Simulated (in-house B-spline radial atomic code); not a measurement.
# Rg⁷⁷⁺: excited configurations

Wanted: excitation energies of Rg⁷⁷⁺ as differences of total energies (ΔSCF).

Method: Dirac-Hartree-Fock, average of configuration, Fermi nucleus, basis-set limit. Code: in-house B-spline radial atomic code version 1.

## 1. Starting point

```
element       : roentgenium (Z = 111)
charge        : +77
electrons     : 34
configuration : [Ar] 3d10 4s2 4p4
Hamiltonian   : Dirac-Coulomb
nucleus       : Fermi, rms radius 6.052 fm
```

Outer shells as boxes (Hund's rule):

[Ar] 3d10 4s2 4p4
```
[Ar] core
3d [↑↓][↑↓][↑↓][↑↓][↑↓]
4s [↑↓]
4p [↑↓][↑ ][↑ ]
```

The boxes draw the filling by Hund's rule, which heavy ions in jj coupling don't follow; these runs average over all states of the configuration.

The configuration is taken from the isoelectronic series, and need not be the lowest at this charge.

The run's settings:

```ini
Z = 111
electrons = 34.0
configuration = [Ar] 3d10 4s2 4p4
hamiltonian = dirac
method = hf
spin_polarised = False
nucleus = fermi
rms_radius = 6.0522139476378785
mass_number = 282
atomic_mass = 282.169343
speed_of_light = 137.035999084
```

From the earlier run of the reference: total energy -40366.358770 hartree. Levels, eight at most:

| orbital | occupation | energy (eV) | <r> (bohr) |
| --- | --- | --- | --- |
| 3s1/2 | 2 | -15469.3 | 0.1069 |
| 3p1/2 | 2 | -14989.5 | 0.09891 |
| 3p3/2 | 4 | -12384.0 | 0.1207 |
| 3d3/2 | 4 | -11676.4 | 0.1029 |
| 3d5/2 | 6 | -11220.8 | 0.1088 |
| 4s1/2 | 2 | -7480.86 | 0.2147 |
| 4p1/2 | 1.33333 | -7258.96 | 0.2088 |
| 4p3/2 | 2.66667 | -6350.60 | 0.2398 |

## 2. [Ar] 3d10 4s1 4p4 5p1

Settings: those of step 1 with these lines changed.

```diff
@@ -2,3 +2,3 @@
 electrons = 34.0
-configuration = [Ar] 3d10 4s2 4p4
+configuration = [Ar] 3d10 4s1 4p4 5p1
 hamiltonian = dirac
```

From the run's result record (rounded, not every field):

```text
{
  "status": "converged",
  "scf [iteration, energy, orbital gradient]": [
    [1, -40072.789686, 18.9],
    [2, -40237.356734, 1.72],
    [3, -40238.794522, 0.775],
    [4, -40239.0830401, 0.349],
    [5, -40239.1542996, 0.0347],
    [6, -40239.1551279, 0.000133],
    [7, -40239.1551279, 2.16e-06],
    [8, -40239.1551279, 2.05e-08]
  ],
  "energy [hartree]": {"total": -40239.1551279, "kinetic": 58853.1051771, "nuclear": -104343.472621, "coulomb": 5686.01778188, "exact_exchange": -434.805466308},
  "breit [hartree]": {"gaunt": 79.50525, "retardation": -7.702724, "frequency_dependence": -2.433184},
  "qed [hartree]": {"uehling": -28.76319, "wichmann_kroll": 1.80901},
  "recoil [hartree]": 0.04154141,
  "orbitals [hartree, bohr; first row names the columns]": [
    ["name", "occ", "eps", "<r>"],
    ["1s1/2", 2.0, -7104.5595, 0.0099935],
    ["2s1/2", 2.0, -1605.0445, 0.040916],
    ["2p1/2", 2.0, -1566.8675, 0.031868],
    ["2p3/2", 4.0, -1186.7655, 0.044966],
    ["3s1/2", 2.0, -570.18691, 0.10691],
    ["3p1/2", 2.0, -552.74994, 0.098862],
    ["3p3/2", 4.0, -456.87144, 0.1206],
    ["3d3/2", 4.0, -430.97116, 0.10279],
    ["3d5/2", 6.0, -414.19578, 0.10875],
    ["4s1/2", 1.0, -276.30437, 0.21417],
    ["4p1/2", 1.3333, -267.73883, 0.2083],
    ["4p3/2", 2.6667, -234.20259, 0.23935],
    ["5p1/2", 0.33333, -157.92944, 0.35861],
    ["5p3/2", 0.66667, -142.56872, 0.39883]
  ],
  "sum_r [bohr^k]": {"-1": 940.8352, "1": 3.818604, "2": 0.7254482},
  "energy_minus_base [hartree]": 127.203642
}
```

Wall time 0.6 s (1 thread, shared host).

energy_minus_base is the energy less that of the reference run.

Radial density 4πr²n(r) and radial functions P(r) = rR(r):

| r (bohr) | 4πr²n | 4s1/2 | 4p3/2 | 5p3/2 |
| --- | --- | --- | --- | --- |
| 0.00100 | 69.10 | 0.5966 | 0.0149 | 0.0103 |
| 0.00147 | 99.29 | 0.6949 | 0.0294 | 0.0203 |
| 0.00215 | 134.7 | 0.7734 | 0.0566 | 0.0391 |
| 0.00314 | 169.9 | 0.8026 | 0.1068 | 0.0738 |
| 0.00460 | 194.6 | 0.7349 | 0.1971 | 0.1362 |
| 0.00673 | 196.8 | 0.5103 | 0.3484 | 0.2404 |
| 0.00985 | 177.7 | 0.0821 | 0.5786 | 0.3984 |
| 0.0144 | 165.9 | -0.5110 | 0.8699 | 0.5963 |
| 0.0211 | 192.0 | -1.0441 | 1.1110 | 0.7539 |
| 0.0309 | 219.0 | -1.0377 | 1.0261 | 0.6756 |
| 0.0452 | 184.9 | -0.0838 | 0.2864 | 0.1379 |
| 0.0662 | 172.4 | 1.3187 | -0.9788 | -0.7212 |
| 0.0969 | 197.2 | 1.3447 | -1.5177 | -0.9222 |
| 0.142 | 108.1 | -0.8923 | 0.0464 | 0.3965 |
| 0.208 | 45.73 | -2.5866 | 2.2109 | 1.2949 |
| 0.304 | 16.64 | -1.5325 | 1.9275 | -0.7131 |
| 0.445 | 4.311 | -0.2551 | 0.4762 | -1.9534 |
| 0.651 | 0.2945 | -0.0084 | 0.0256 | -0.6103 |
| 0.954 | 0.0006003 | 0.0000 | 0.0002 | -0.0289 |
| 1.40 | 9.563e-09 | 0.0000 | 0.0000 | -0.0001 |

Clear maxima of the radial density (full grid of the record): 0.0056, 0.031, 0.097 bohr.

## 3. [Ar] 3d10 4s1 4p4 6p1

Settings: those of step 2 with these lines changed.

```diff
@@ -2,3 +2,3 @@
 electrons = 34.0
-configuration = [Ar] 3d10 4s1 4p4 5p1
+configuration = [Ar] 3d10 4s1 4p4 6p1
 hamiltonian = dirac
```

Main fields:

```text
{
  "status": "converged",
  "scf [iteration, energy, orbital gradient]": [
    [1, -40023.6893226, 18.8],
    [2, -40188.794651, 1.72],
    [3, -40190.1958601, 0.774],
    [4, -40190.4781547, 0.35],
    [5, -40190.5482455, 0.0334],
    [6, -40190.5490342, 0.000142],
    [7, -40190.5490342, 2.02e-06],
    [8, -40190.5490342, 2.71e-08]
  ],
  "energy [hartree]": {"total": -40190.5490342, "kinetic": 58792.8712076, "nuclear": -104203.352638, "coulomb": 5654.20747816, "exact_exchange": -434.275081818},
  "breit [hartree]": {"gaunt": 79.40379, "retardation": -7.68686, "frequency_dependence": -2.428618},
  "qed [hartree]": {"uehling": -28.76017, "wichmann_kroll": 1.808753},
  "recoil [hartree]": 0.04152587,
  "orbitals [hartree, bohr; first row names the columns]": [
    ["name", "occ", "eps", "<r>"],
    ["1s1/2", 2.0, -7105.7697, 0.0099934],
    ["2s1/2", 2.0, -1606.1193, 0.040915],
    ["2p1/2", 2.0, -1567.966, 0.031867],
    ["2p3/2", 4.0, -1187.8223, 0.044963],
    ["3s1/2", 2.0, -571.11446, 0.1069],
    ["3p1/2", 2.0, -553.68653, 0.098849],
    ["3p3/2", 4.0, -457.77269, 0.12057],
    ["3d3/2", 4.0, -431.90803, 0.10277],
    ["3d5/2", 6.0, -415.12255, 0.10872],
    ["4s1/2", 1.0, -277.05509, 0.21408],
    ["4p1/2", 1.3333, -268.49083, 0.20823],
    ["4p3/2", 2.6667, -234.91271, 0.2392],
    ["6p1/2", 0.33333, -104.67499, 0.54655],
    ["6p3/2", 0.66667, -96.283183, 0.59539]
  ],
  "sum_r [bohr^k]": {"-1": 939.5728, "1": 4.011304, "2": 0.9341742},
  "energy_minus_base [hartree]": 175.809736
}
```

It took 0.58 s on 1 thread, shared host.

## 4. [Ar] 3d10 4s2 4p3 6p1

Settings: those of step 3 with these lines changed.

```diff
@@ -2,3 +2,3 @@
 electrons = 34.0
-configuration = [Ar] 3d10 4s1 4p4 6p1
+configuration = [Ar] 3d10 4s2 4p3 6p1
 hamiltonian = dirac
```

Main fields:

```text
{
  "status": "converged",
  "scf [iteration, energy, orbital gradient]": [
    [1, -40054.2414652, 18.4],
    [2, -40219.2270299, 1.62],
    [3, -40220.5879897, 0.727],
    [4, -40220.863244, 0.328],
    [5, -40220.9319383, 0.0324],
    [6, -40220.932687, 0.000134],
    [7, -40220.932687, 3.28e-06],
    [8, -40220.932687, 3.3e-08]
  ],
  "energy [hartree]": {"total": -40220.932687, "kinetic": 58901.6353324, "nuclear": -104348.664558, "coulomb": 5663.08008226, "exact_exchange": -436.983544226},
  "breit [hartree]": {"gaunt": 79.38397, "retardation": -7.676881, "frequency_dependence": -2.397852},
  "qed [hartree]": {"uehling": -28.91943, "wichmann_kroll": 1.817358},
  "recoil [hartree]": 0.04177173,
  "orbitals [hartree, bohr; first row names the columns]": [
    ["name", "occ", "eps", "<r>"],
    ["1s1/2", 2.0, -7105.5426, 0.0099933],
    ["2s1/2", 2.0, -1606.0024, 0.04091],
    ["2p1/2", 2.0, -1567.7038, 0.031868],
    ["2p3/2", 4.0, -1187.5838, 0.044965],
    ["3s1/2", 2.0, -571.02997, 0.10682],
    ["3p1/2", 2.0, -553.42232, 0.098861],
    ["3p3/2", 4.0, -457.54257, 0.12061],
    ["3d3/2", 4.0, -431.67957, 0.10277],
    ["3d5/2", 6.0, -414.90051, 0.10874],
    ["4s1/2", 2.0, -276.49114, 0.21421],
    ["4p1/2", 1.0, -268.61744, 0.20826],
    ["4p3/2", 2.0, -235.07539, 0.2391],
    ["6p1/2", 0.33333, -104.64398, 0.5467],
    ["6p3/2", 0.66667, -96.263369, 0.59553]
  ],
  "sum_r [bohr^k]": {"-1": 940.8871, "1": 3.996864, "2": 0.926423},
  "energy_minus_base [hartree]": 145.426083
}
```

Run time: 0.49 s. Hardware: 1 thread, shared host.

## 5. [Ar] 3d9 4s2 4p4 8p1

Settings: those of step 4 with these lines changed.

```diff
@@ -2,3 +2,3 @@
 electrons = 34.0
-configuration = [Ar] 3d10 4s2 4p3 6p1
+configuration = [Ar] 3d9 4s2 4p4 8p1
 hamiltonian = dirac
```

Main fields:

```text
{
  "status": "converged",
  "scf [iteration, energy, orbital gradient]": [
    [1, -39837.1170191, 19.0],
    [2, -39999.5941026, 1.54],
    [3, -40000.7872878, 0.699],
    [4, -40001.031574, 0.317],
    [5, -40001.0935918, 0.0296],
    [6, -40001.0941934, 0.000132],
    [7, -40001.0941934, 2.55e-06],
    [8, -40001.0941934, 4.53e-08]
  ],
  "energy [hartree]": {"total": -40001.0941934, "kinetic": 58724.2367371, "nuclear": -103821.435277, "coulomb": 5523.42170301, "exact_exchange": -427.317356669},
  "breit [hartree]": {"gaunt": 79.06808, "retardation": -7.64227, "frequency_dependence": -2.414154},
  "qed [hartree]": {"uehling": -28.94731, "wichmann_kroll": 1.819368},
  "recoil [hartree]": 0.04170002,
  "orbitals [hartree, bohr; first row names the columns]": [
    ["name", "occ", "eps", "<r>"],
    ["1s1/2", 2.0, -7110.6522, 0.0099937],
    ["2s1/2", 2.0, -1611.4166, 0.040901],
    ["2p1/2", 2.0, -1573.126, 0.031862],
    ["2p3/2", 4.0, -1192.9324, 0.044941],
    ["3s1/2", 2.0, -574.8505, 0.10659],
    ["3p1/2", 2.0, -557.38419, 0.098622],
    ["3p3/2", 4.0, -460.98141, 0.12027],
    ["3d3/2", 3.6, -435.82, 0.10239],
    ["3d5/2", 5.4, -418.9057, 0.10831],
    ["4s1/2", 2.0, -278.72757, 0.2135],
    ["4p1/2", 1.3333, -270.68758, 0.20749],
    ["4p3/2", 2.6667, -236.81205, 0.23821],
    ["8p1/2", 0.33333, -55.773156, 1.036],
    ["8p3/2", 0.66667, -52.456575, 1.1025]
  ],
  "sum_r [bohr^k]": {"-1": 936.138, "1": 4.609436, "2": 1.897344},
  "energy_minus_base [hartree]": 365.264576
}
```

It took 1.7 s on 1 thread, shared host.

## 6. [Ne] 3s2 3p5 3d10 4s2 4p4 5d1

Settings: those of step 5 with these lines changed.

```diff
@@ -2,3 +2,3 @@
 electrons = 34.0
-configuration = [Ar] 3d9 4s2 4p4 8p1
+configuration = [Ne] 3s2 3p5 3d10 4s2 4p4 5d1
 hamiltonian = dirac
```

Main fields:

```text
{
  "status": "converged",
  "scf [iteration, energy, orbital gradient]": [
    [1, -39846.4707427, 17.3],
    [2, -40013.3055928, 1.76],
    [3, -40014.7820205, 0.786],
    [4, -40015.0793835, 0.352],
    [5, -40015.1530598, 0.0366],
    [6, -40015.1539051, 0.000225],
    [7, -40015.1539052, 2.07e-06],
    [8, -40015.1539052, 3.81e-08]
  ],
  "energy [hartree]": {"total": -40015.1539051, "kinetic": 58596.8182654, "nuclear": -103773.373203, "coulomb": 5586.86937618, "exact_exchange": -425.468343388},
  "breit [hartree]": {"gaunt": 78.44945, "retardation": -7.570578, "frequency_dependence": -2.351843},
  "qed [hartree]": {"uehling": -28.89019, "wichmann_kroll": 1.814844},
  "recoil [hartree]": 0.04191797,
  "orbitals [hartree, bohr; first row names the columns]": [
    ["name", "occ", "eps", "<r>"],
    ["1s1/2", 2.0, -7110.2075, 0.0099924],
    ["2s1/2", 2.0, -1609.3083, 0.040894],
    ["2p1/2", 2.0, -1571.1979, 0.031873],
    ["2p3/2", 4.0, -1190.7034, 0.044975],
    ["3s1/2", 2.0, -572.34111, 0.10664],
    ["3p1/2", 1.6667, -555.37275, 0.098526],
    ["3p3/2", 3.3333, -459.17306, 0.12011],
    ["3d3/2", 4.0, -433.40483, 0.10249],
    ["3d5/2", 6.0, -416.5539, 0.1084],
    ["4s1/2", 2.0, -277.08363, 0.21372],
    ["4p1/2", 1.3333, -269.00524, 0.20786],
    ["4p3/2", 2.6667, -235.21181, 0.23877],
    ["5d3/2", 0.4, -137.35406, 0.38813],
    ["5d5/2", 0.6, -134.45814, 0.39745]
  ],
  "sum_r [bohr^k]": {"-1": 935.7038, "1": 3.918674, "2": 0.7672949},
  "energy_minus_base [hartree]": 351.204865
}
```

Wall time 0.64 s (1 thread, shared host).

## 7. All configurations in order

| net move | configuration | energy above the reference (eV) | largest <r> (bohr) |
| --- | --- | --- | --- |
| 4s → 5p | [Ar] 3d10 4s1 4p4 5p1 | 3461.39 | 0.399 |
| 4p → 6p | [Ar] 3d10 4s2 4p3 6p1 | 3957.25 | 0.596 |
| 4s → 6p | [Ar] 3d10 4s1 4p4 6p1 | 4784.03 | 0.595 |
| 3p → 5d | [Ne] 3s2 3p5 3d10 4s2 4p4 5d1 | 9556.77 | 0.397 |
| 3d → 8p | [Ar] 3d9 4s2 4p4 8p1 | 9939.36 | 1.10 |

Quantum defects of the promoted electron, δ = n − ζ/√(−2ε) with ζ = 78 and ε its orbital energy in hartree:

| promotion | δ |
| --- | --- |
| 4s → 5p | 0.462 |
| 4p → 6p | 0.458 |
| 4s → 6p | 0.459 |
| 3p → 5d | 0.264 |
| 3d → 8p | 0.464 |

The lowest of them is 4s → 5p at 3461.39 eV and the highest 3d → 8p at 9939.36 eV. 2 of them lie more than 2 % above the ionisation threshold that Koopmans' theorem gives (6350.60 eV), where such states can decay by emitting an electron. Of those tabulated, the defect is largest for 8p (0.46) and least for 5d (0.26); at this charge much of the defect is relativistic. Two partly filled shells share a symmetry and can mix in the average, which may lower the energy, for: 4s → 5p; 4p → 6p; 4s → 6p; 3p → 5d; 3d → 8p. These are averages over configurations, without correlation, not spectroscopic levels.
